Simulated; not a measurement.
# Ti5Al6Ni: a closer look at a trial structure, part 2 of 2

This session takes a relaxed cell of Ti5Al6Ni and sets out to see how the gap depends on the level of theory.

DFT PBE, scalar-relativistic, plane waves, PAW.

### 6 Summary of results

What follows sums up all 2 parts.

| quantity | value |
| --- | --- |
| gap (r2SCAN) | none (metal) |
| states at the Fermi level (r2SCAN) | 8.70 per eV per cell |

In words: All levels find a metal. At this fixed cell r2SCAN gives -1.8 GPa, so it would relax to a smaller volume. The final runs have no spin polarisation, so a magnetic state may lie lower.

Time and hardware: 3 of the runs behind this (inputs of 12 atoms) took 10 to 54 s of wall time each, on 4 threads of Intel Xeon Platinum 8488C (Sapphire Rapids). The hosts were shared with other jobs. The program was a development build.
